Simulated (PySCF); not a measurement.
**C₄H₆NPSe: runs on many settings**

Which settings matter for C₄H₆NPSe (`[Se]=[PH2]n1cccc1`)?

The runs use PySCF 2.14.0, with density-fitted response routines of our own; the level of theory stands in each step. All values are computed, except where a source is named. Atoms count from 0, in the outputs and in this text.

## Step 1: The starting structure

13 atoms, charge 0, multiplicity 1; geometry from: GFN2-xTB.

Bonds of the start (Å): Se0–P1 2.05, P1–N2 1.69, N2–C3 1.38, C3–C4 1.36, C4–C5 1.42, C5–C6 1.36, C6–N2 1.38, P1–H7 1.40, P1–H8 1.40, C3–H9 1.07, C4–H10 1.07, C5–H11 1.07, C6–H12 1.07.

## Step 2: NMR shieldings: PBE/pcSseg-1

The job: settings as JSON, then the geometry in Å.

```
{"job": {"kind": "nmr", "xc": "PBE", "basis": "pcSseg-1", "pop": false, "scf": {"aux": "def2-universal-jkfit", "level_shift": 0.2}}, "charge": 0, "multiplicity": 1}
Se     2.902007     1.257940     1.403038
P      2.017674     0.041035     0.003370
N      0.331197     0.004610    -0.002435
C     -0.453599    -0.745658    -0.851873
C     -1.757390    -0.509618    -0.552976
C     -1.785927     0.419499     0.518830
C     -0.499460     0.716139     0.834993
H      2.288891     0.289527    -1.348180
H      2.318468    -1.326739     0.034335
H     -0.004532    -1.381254    -1.591454
H     -2.610112    -0.944823    -1.036072
H     -2.665017     0.811401     0.989958
H     -0.086587     1.368426     1.580738
```

Method: GIAO PBE/pcSseg-1 NMR shielding, non-relativistic, gas phase.

Command:

```bash
> OMP_NUM_THREADS=1 python probes_run.py task.json out
```

One launch serves the whole session: the jobs run in the order shown.

Log:

```text
final grid: 113056 points
cycle   1  E = -2952.5087729261  dE =  2.577e-01  |g| = 8.977e-01  |ddm| = 3.679e+00
cycle   2  E = -2952.4813340144  dE =  2.744e-02  |g| = 7.697e-01  |ddm| = 1.632e+00
cycle   3  E = -2952.6187468422  dE = -1.374e-01  |g| = 1.530e-01  |ddm| = 7.671e-01
cycle   4  E = -2952.6219584831  dE = -3.212e-03  |g| = 6.047e-02  |ddm| = 1.765e-01
cycle   5  E = -2952.6227031156  dE = -7.446e-04  |g| = 1.686e-02  |ddm| = 5.076e-02
cycle   6  E = -2952.6227553168  dE = -5.220e-05  |g| = 4.852e-03  |ddm| = 1.720e-02
cycle   7  E = -2952.6227611638  dE = -5.847e-06  |g| = 1.769e-03  |ddm| = 6.739e-03
cycle   8  E = -2952.6227619082  dE = -7.444e-07  |g| = 2.560e-04  |ddm| = 2.142e-03
cycle   9  E = -2952.6227619329  dE = -2.466e-08  |g| = 1.181e-04  |ddm| = 5.760e-04
cycle  10  E = -2952.6227619389  dE = -5.974e-09  |g| = 3.866e-05  |ddm| = 2.357e-04
cycle  11  E = -2952.6227619397  dE = -8.722e-10  |g| = 1.533e-05  |ddm| = 9.817e-05
level shift removed, Fock matrix diagonalised once more
converged SCF energy = -2952.6227619397

GIAO shielding tensors (ppm)
atom      isotropic    diamagn.    paramagn.     s11        s22        s33       span
  0 Se    2263.610    3000.531    -736.920   2053.676   2129.560   2607.595    553.919
  1 P      327.692     964.649    -636.957    149.737    306.650    526.690    376.953
  2 N       86.735     335.188    -248.453     14.294     91.283    154.627    140.332
  3 C       63.589     252.047    -188.458     -8.345     67.675    131.436    139.781
  4 C       62.352     253.938    -191.586    -19.343     54.572    151.825    171.168
  5 C       67.970     254.204    -186.234    -13.020     56.236    160.694    173.715
  6 C       58.765     250.332    -191.567    -26.277     60.435    142.138    168.414
  7 H       22.695      26.965      -4.270     15.631     21.538     30.914     15.283
  8 H       22.701      26.971      -4.270     15.635     21.547     30.920     15.285
  9 H       24.990      31.808      -6.818     21.623     25.617     27.731      6.108
 10 H       24.952      31.470      -6.517     22.563     25.775     26.519      3.956
 11 H       25.195      31.543      -6.348     22.641     25.585     27.358      4.717
 12 H       24.213      31.770      -7.556     18.497     23.871     30.271     11.774
```

Run time: 28 s. Hardware: 1 thread of Arm Neoverse V1, shared host; peak memory 0.69 GiB.

The references, computed at this level on geometries of the same kind, shield at (ppm): ¹H TMS 31.64, ¹³C TMS 182.6, ¹⁵N NH3 267.3, ³¹P PH3 603.2, ⁷⁷Se Me2Se 1655. Their shielding less the atom's gives the shift. The references are single molecules in the gas phase, so shifts against H2O, NH3, PH3, H3PO4 or CFCl3 are not on the usual liquid scales and can be off by tens of ppm. Atoms listed in one row are averaged.

| atoms | environment | σ (ppm) | δ (ppm) |
| --- | --- | --- | --- |
| C3, C6 | aromatic CH next to a ring nitrogen | 61.2 | 121.4 |
| C4, C5 | aromatic CH | 65.2 | 117.5 |
| H7, H8 | hydrogen on a phosphorus bonded to N, Se | 22.70 | 8.94 |
| H9, H12 | hydrogen on an aromatic CH next to a ring nitrogen | 24.60 | 7.04 |
| H10, H11 | hydrogen on an aromatic CH | 25.07 | 6.57 |
| Se0 | selenium bonded to P | 2264 | -609 |
| P1 | phosphorus bonded to N, Se, 2 H | 327.7 | 275.5 |
| N2 | pyrrole-type ring nitrogen | 86.7 | 180.6 |

Ring of atoms N2, C3, C4, C5, C6: NICS(0) -11.5, NICS(1) -10.0, NICS(1)zz -25.9 ppm (means of both faces).

## Step 3: Nuclear shieldings: HF/pcSseg-1

Settings changed since step 2:

```diff
@@ -1,2 +1,2 @@
-{"job": {"kind": "nmr", "xc": "PBE", "basis": "pcSseg-1", "pop": false, "scf": {"aux": "def2-universal-jkfit", "level_shift": 0.2}}, "charge": 0, "multiplicity": 1}
+{"job": {"kind": "nmr", "xc": "HF", "basis": "pcSseg-1", "pop": false, "scf": {"aux": "def2-universal-jkfit"}}, "charge": 0, "multiplicity": 1}
 Se     2.902007     1.257940     1.403038
```

Method: GIAO HF/pcSseg-1 NMR shielding, non-relativistic, gas phase.

Log:

```text
final grid: 113056 points
cycle   1  E = -2949.5051727991  dE =  1.293e+00  |g| = 6.892e-01  |ddm| = 3.615e+00
cycle   2  E = -2949.6024767755  dE = -9.730e-02  |g| = 3.938e-01  |ddm| = 1.238e+00
cycle   3  E = -2949.6430773442  dE = -4.060e-02  |g| = 1.144e-01  |ddm| = 5.838e-01
cycle   4  E = -2949.6466849782  dE = -3.608e-03  |g| = 3.367e-02  |ddm| = 1.339e-01
cycle   5  E = -2949.6469926797  dE = -3.077e-04  |g| = 6.085e-03  |ddm| = 4.820e-02
cycle   6  E = -2949.6470197537  dE = -2.707e-05  |g| = 3.131e-03  |ddm| = 1.328e-02
cycle   7  E = -2949.6470267217  dE = -6.968e-06  |g| = 1.225e-03  |ddm| = 7.017e-03
cycle   8  E = -2949.6470283253  dE = -1.604e-06  |g| = 3.816e-04  |ddm| = 4.049e-03
cycle   9  E = -2949.6470284677  dE = -1.424e-07  |g| = 1.010e-04  |ddm| = 1.341e-03
cycle  10  E = -2949.6470284749  dE = -7.158e-09  |g| = 3.375e-05  |ddm| = 2.518e-04
cycle  11  E = -2949.6470284756  dE = -7.949e-10  |g| = 1.529e-05  |ddm| = 7.326e-05
converged SCF energy = -2949.6470284756

GIAO shielding tensors (ppm)
atom      isotropic    diamagn.    paramagn.     s11        s22        s33       span
  0 Se    2504.326    3001.490    -497.164   2337.300   2441.883   2733.795    396.495
  1 P      362.285     960.938    -598.653    211.630    350.905    524.319    312.689
  2 N      117.615     338.459    -220.844     41.724    117.949    193.171    151.447
  3 C       66.491     252.937    -186.446    -25.029     77.843    146.660    171.689
  4 C       69.811     257.372    -187.561    -24.144     65.128    168.449    192.594
  5 C       76.564     257.676    -181.112    -15.916     72.129    173.478    189.394
  6 C       59.254     250.417    -191.163    -45.686     69.260    154.189    199.876
  7 H       24.644      27.492      -2.848     17.648     23.816     32.467     14.820
  8 H       24.645      27.498      -2.853     17.645     23.822     32.468     14.823
  9 H       25.173      31.618      -6.445     20.897     26.445     28.178      7.282
 10 H       25.293      31.355      -6.062     22.199     25.523     28.156      5.957
 11 H       25.555      31.435      -5.880     22.142     25.623     28.900      6.758
 12 H       24.249      31.017      -6.768     17.763     24.295     30.690     12.928
```

Run time: 12 s. Hardware: 1 thread of Arm Neoverse V1, shared host; peak memory 0.75 GiB.

In short: δ C3 130.5, C4 120.2, Se0 -548, P1 257.4, H7 7.51, H9 7.44 ppm (means over like atoms).

## Step 4: Nuclear shieldings: BLYP/6-311G**

Settings changed since step 3:

```diff
@@ -1,2 +1,2 @@
-{"job": {"kind": "nmr", "xc": "HF", "basis": "pcSseg-1", "pop": false, "scf": {"aux": "def2-universal-jkfit"}}, "charge": 0, "multiplicity": 1}
+{"job": {"kind": "nmr", "xc": "BLYP", "basis": "6-311G**", "pop": false, "scf": {"guess": "sap"}}, "charge": 0, "multiplicity": 1}
 Se     2.902007     1.257940     1.403038
```

Level: GIAO BLYP/6-311G** NMR shielding, non-relativistic, gas phase.

Log:

```text
final grid: 113056 points
cycle   1  E = -2808.8309125790  dE =  1.316e+02  |g| = 1.388e+01  |ddm| = 8.425e+01
cycle   2  E = -2237.0742964360  dE =  5.718e+02  |g| = 2.715e+01  |ddm| = 9.180e+01
cycle   3  E = -2749.6101113004  dE = -5.125e+02  |g| = 1.673e+01  |ddm| = 3.726e+01
cycle   4  E = -2934.2446692382  dE = -1.846e+02  |g| = 9.525e+00  |ddm| = 2.374e+01
cycle   5  E = -2828.0960427737  dE =  1.061e+02  |g| = 1.491e+01  |ddm| = 2.852e+01
cycle   6  E = -2834.4249912101  dE = -6.329e+00  |g| = 1.443e+01  |ddm| = 6.716e+00
cycle   7  E = -2836.5036584090  dE = -2.079e+00  |g| = 1.449e+01  |ddm| = 2.812e+00
cycle   8  E = -2839.9657206102  dE = -3.462e+00  |g| = 1.445e+01  |ddm| = 2.417e+00
cycle   9  E = -2840.2722839396  dE = -3.066e-01  |g| = 1.447e+01  |ddm| = 4.002e-01
cycle  10  E = -2818.0289083106  dE =  2.224e+01  |g| = 1.479e+01  |ddm| = 1.274e+01
cycle  11  E = -2819.9721085761  dE = -1.943e+00  |g| = 1.518e+01  |ddm| = 3.741e+00
cycle  12  E = -2774.7487232864  dE =  4.522e+01  |g| = 2.028e+01  |ddm| = 4.373e+01
cycle  13  E = -2722.3135091855  dE =  5.244e+01  |g| = 1.774e+01  |ddm| = 3.888e+01
cycle  14  E = -2900.7145552866  dE = -1.784e+02  |g| = 1.180e+01  |ddm| = 1.891e+01
cycle  15  E = -2949.5515398670  dE = -4.884e+01  |g| = 3.417e+00  |ddm| = 2.001e+01
cycle  16  E = -2894.9515307274  dE =  5.460e+01  |g| = 9.765e+00  |ddm| = 1.995e+01
cycle  17  E = -2898.1003084203  dE = -3.149e+00  |g| = 9.752e+00  |ddm| = 2.767e+00
cycle  18  E = -2896.1853526127  dE =  1.915e+00  |g| = 9.896e+00  |ddm| = 1.071e+00
cycle  19  E = -2885.9190703612  dE =  1.027e+01  |g| = 1.121e+01  |ddm| = 3.868e+00
cycle  20  E = -2887.4811967485  dE = -1.562e+00  |g| = 1.134e+01  |ddm| = 6.817e-01
cycle  21  E = -2896.2753340528  dE = -8.794e+00  |g| = 9.666e+00  |ddm| = 3.824e+00
cycle  22  E = -2946.4585327716  dE = -5.018e+01  |g| = 3.509e+00  |ddm| = 1.318e+01
cycle  23  E = -2950.2442942873  dE = -3.786e+00  |g| = 3.057e+00  |ddm| = 9.402e+00
cycle  24  E = -2947.3916954912  dE =  2.853e+00  |g| = 2.789e+00  |ddm| = 2.124e+01
cycle  25  E = -2953.0243797112  dE = -5.633e+00  |g| = 1.557e+00  |ddm| = 2.135e+01
cycle  26  E = -2953.4737377773  dE = -4.494e-01  |g| = 7.722e-01  |ddm| = 2.266e+00
cycle  27  E = -2953.5726990805  dE = -9.896e-02  |g| = 5.506e-01  |ddm| = 1.140e+00
cycle  28  E = -2953.6406691140  dE = -6.797e-02  |g| = 1.679e-01  |ddm| = 5.708e-01
cycle  29  E = -2953.6461572580  dE = -5.488e-03  |g| = 1.116e-01  |ddm| = 2.708e-01
cycle  30  E = -2953.6491132204  dE = -2.956e-03  |g| = 5.324e-02  |ddm| = 1.391e-01
cycle  31  E = -2953.6500180504  dE = -9.048e-04  |g| = 2.256e-02  |ddm| = 9.621e-02
cycle  32  E = -2953.6501386322  dE = -1.206e-04  |g| = 7.117e-03  |ddm| = 2.563e-02
cycle  33  E = -2953.6501514042  dE = -1.277e-05  |g| = 2.209e-03  |ddm| = 8.327e-03
cycle  34  E = -2953.6501525618  dE = -1.158e-06  |g| = 3.362e-04  |ddm| = 1.960e-03
cycle  35  E = -2953.6501525673  dE = -5.433e-09  |g| = 2.675e-04  |ddm| = 4.537e-04
cycle  36  E = -2953.6501525863  dE = -1.903e-08  |g| = 4.652e-05  |ddm| = 2.977e-04
cycle  37  E = -2953.6501525863  dE =  1.728e-11  |g| = 4.855e-05  |ddm| = 1.020e-04
cycle  38  E = -2953.6501525868  dE = -4.784e-10  |g| = 1.801e-05  |ddm| = 7.040e-05
converged SCF energy = -2953.6501525868

GIAO shielding tensors (ppm)
atom      isotropic    diamagn.    paramagn.     s11        s22        s33       span
  0 Se    2187.455    3000.516    -813.062   2018.813   2077.268   2466.283    447.470
  1 P      307.829     963.020    -655.190    129.042    282.080    512.367    383.325
  2 N       86.167     330.989    -244.823     14.810     88.449    155.240    140.430
  3 C       64.730     256.106    -191.375     -6.747     70.728    130.210    136.957
  4 C       62.684     255.347    -192.664    -20.805     57.330    151.526    172.331
  5 C       68.421     255.779    -187.358    -13.768     59.174    159.858    173.627
  6 C       59.639     254.497    -194.858    -25.264     62.813    141.369    166.633
  7 H       23.271      27.990      -4.720     16.319     22.119     31.373     15.054
  8 H       23.276      27.995      -4.719     16.325     22.125     31.379     15.055
  9 H       25.602      31.839      -6.237     22.547     25.838     28.421      5.873
 10 H       25.630      31.113      -5.484     23.505     26.444     26.940      3.436
 11 H       25.880      31.172      -5.292     23.614     26.264     27.762      4.148
 12 H       24.803      32.010      -7.207     19.404     24.055     30.950     11.546
```

Run time: 82 s. Hardware: 1 thread of Arm Neoverse V1, shared host; peak memory 0.73 GiB.

In short: σ C3 62.2, C4 65.6, Se0 2187, P1 307.8, H7 23.27, H9 25.20 ppm (means over like atoms).

(Continued in part 2 of 2.)
